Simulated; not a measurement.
# CHClNSi (SMILES N#C[SiH]Cl): UPBE/def2-SVPD

Aim: the energy change on altering one bond length of CHClNSi at UPBE/def2-SVPD, from 2 runs. 

The calculation is run with an electronic-structure code.

68 further runs of the same task are left out: 68 set aside as unsound or not needed. Runs told in other sessions of the task aren't counted.

### 1 The structure to begin with

CHClNSi: 5 atoms, total charge 0, spin state doublet. SMILES: `N#C[SiH]Cl`. Geometry: relaxed at PBE0-D4/def2-TZVP.

Bond lengths: N1–C2 1.154 Å, C2–Si3 1.834 Å, Si3–Cl4 2.035 Å, Si3–H5 1.481 Å. Angles: N1–C2–Si3 174.6°, C2–Si3–Cl4 109.0°, C2–Si3–H5 108.9°, Cl4–Si3–H5 110.9°.

### 2 A single-point energy at UPBE/def2-SVPD

Input file job.yaml:

```yaml
crystal:
  periodic: [false, false, false]
  atoms:
    - symbol: "N"
      position_ang: [-1.370200, 0.130500, -1.827500]
    - symbol: C
      position_ang: [-0.756100, 0.007500, -0.858000]
    - symbol: Si
      position_ang: [0.105400, -0.310100, 0.730000]
    - symbol: Cl
      position_ang: [2.040100, -0.810700, 0.347000]
    - symbol: H
      position_ang: [0.030700, 0.909000, 1.567100]
basis:
  gaussian:
    orbitals: def2-SVPD
magnetization:
  spin_polarized: true
  initial_magnetization: 1
hamiltonian:
  xc: {name: PBE}
accuracy: high
output: {orbitals: {seedname: orbitals}}
```

Command:

```bash
$ dft run job.yaml --threads 1 --pin off --max-ram 2610MiB --events-out events.jsonl --progress --plain --runs-dir runs
```

Output:

```text
Warning: RAYON_NUM_THREADS=1 ignored (pool sized by the plan → 1); use --threads N
Functional definition: PBE
  name "PBE"
  parameter kappa = 0.804
  parameter beta = 0.06672455060314922
  exchange = pbe_x(kappa = kappa, mu = beta*pi^2/3)
  correlation = pbe_c(beta = beta)
1886 factors; integrals over basis functions are off by at most 3.8e-9 eV
mean field evaluation 1: about -22915.8555 eV, gradient 3.5e1 eV
mean field evaluation 2: about -22797.9055 eV, gradient 1.2e2 eV
mean field evaluation 4: about -22920.7777 eV, gradient 2.2e1 eV
mean field evaluation 8: about -22922.7164 eV, gradient 1.2e-1 eV
mean field evaluation 16: about -22922.7108 eV, gradient 2.2e-4 eV
mean field -22922.71078868 eV, -842.3940839124 hartree, gradient 9.1e-9 eV, S^2 0.752302; 0 other end points of the search recorded, 0 dependent functions left out
reference -22922.71079253 eV, -842.3940840539 hartree; 23, 22 occupied and 76, 77 virtual orbitals, 1886 factors
Total energy: -22922.71079253 eV, -842.3940840539 hartree
```

Run time: 9 s. Hardware: 1 thread of Arm Neoverse V2, shared host; peak memory 0.29 GiB.

### 3 The distorted shape at the same level

Input file job.yaml:

```yaml
crystal:
  periodic: [false, false, false]
  atoms:
    - {symbol: "N", position_ang: [-2.059396, 0.384579, -3.097893]}
    - {symbol: C, position_ang: [-1.445296, 0.261579, -2.128393]}
    - {symbol: Si, position_ang: [0.105400, -0.310100, 0.730000]}
    - {symbol: Cl, position_ang: [2.040100, -0.810700, 0.347000]}
    - {symbol: H, position_ang: [0.030700, 0.909000, 1.567100]}
basis:
  gaussian:
    orbitals: def2-SVPD
total_charge: 0
magnetization:
  spin_polarized: true
  initial_magnetization: 1
hamiltonian:
  xc: pbe
accuracy: high
output: {orbitals: {seedname: orbitals}}
```

Command:

```bash
$ dft run job.yaml --threads 1 --pin off --max-ram 2610MiB --events-out events.jsonl --progress --plain --runs-dir runs
```

Output:

```text
Warning: RAYON_NUM_THREADS=1 ignored (pool sized by the plan → 1); use --threads N
Functional definition: PBE
  name "PBE"
  parameter kappa = 0.804
  parameter beta = 0.06672455060314922
  exchange = pbe_x(kappa = kappa, mu = beta*pi^2/3)
  correlation = pbe_c(beta = beta)
1883 factors; integrals over basis functions are off by at most 4.0e-9 eV
mean field evaluation 1: about -22910.6775 eV, gradient 3.6e1 eV
mean field evaluation 2: about -22620.8386 eV, gradient 1.3e2 eV
mean field evaluation 4: about -22904.8921 eV, gradient 3.4e1 eV
mean field evaluation 8: about -22919.4147 eV, gradient 2.3e0 eV
mean field evaluation 16: about -22919.4747 eV, gradient 3.7e-3 eV
mean field evaluation 32: about -22919.4747 eV, gradient 5.7e-8 eV
mean field -22919.47467050 eV, -842.2751587630 hartree, gradient 5.7e-8 eV, S^2 0.780627; 3 other end points of the search recorded, 0 dependent functions left out
reference -22919.47467476 eV, -842.2751589197 hartree; 23, 22 occupied and 76, 77 virtual orbitals, 1883 factors
Total energy: -22919.47467476 eV, -842.2751589197 hartree
```

Wall time 11 s (1 thread of Arm Neoverse V2, shared host); peak memory 0.29 GiB.

### 4 Summary of results

Level: UPBE/def2-SVPD.

| quantity | value |
| --- | --- |
| first shape: total energy | -842.39408 Eh |
| first shape: HOMO energy (highest over α and β) | -6.19 eV |
| first shape: LUMO energy (lowest over α and β) | -4.63 eV |
| first shape: ⟨S²⟩ | 0.752 |
| distorted shape: total energy | -842.27516 Eh |
| distorted shape: HOMO energy (highest over α and β) | -7.01 eV |
| distorted shape: LUMO energy (lowest over α and β) | -6.01 eV |
| distorted shape: ⟨S²⟩ | 0.781 |
| energy change with the C2–Si3 bond stretched from 1.834 to 3.302 Å | 3.236 eV |

With the C2–Si3 bond stretched from 1.834 to 3.302 Å the energy rises by 3.24 eV (75 kcal/mol). The first shape isn't relaxed at this level, so the change isn't measured from a minimum.
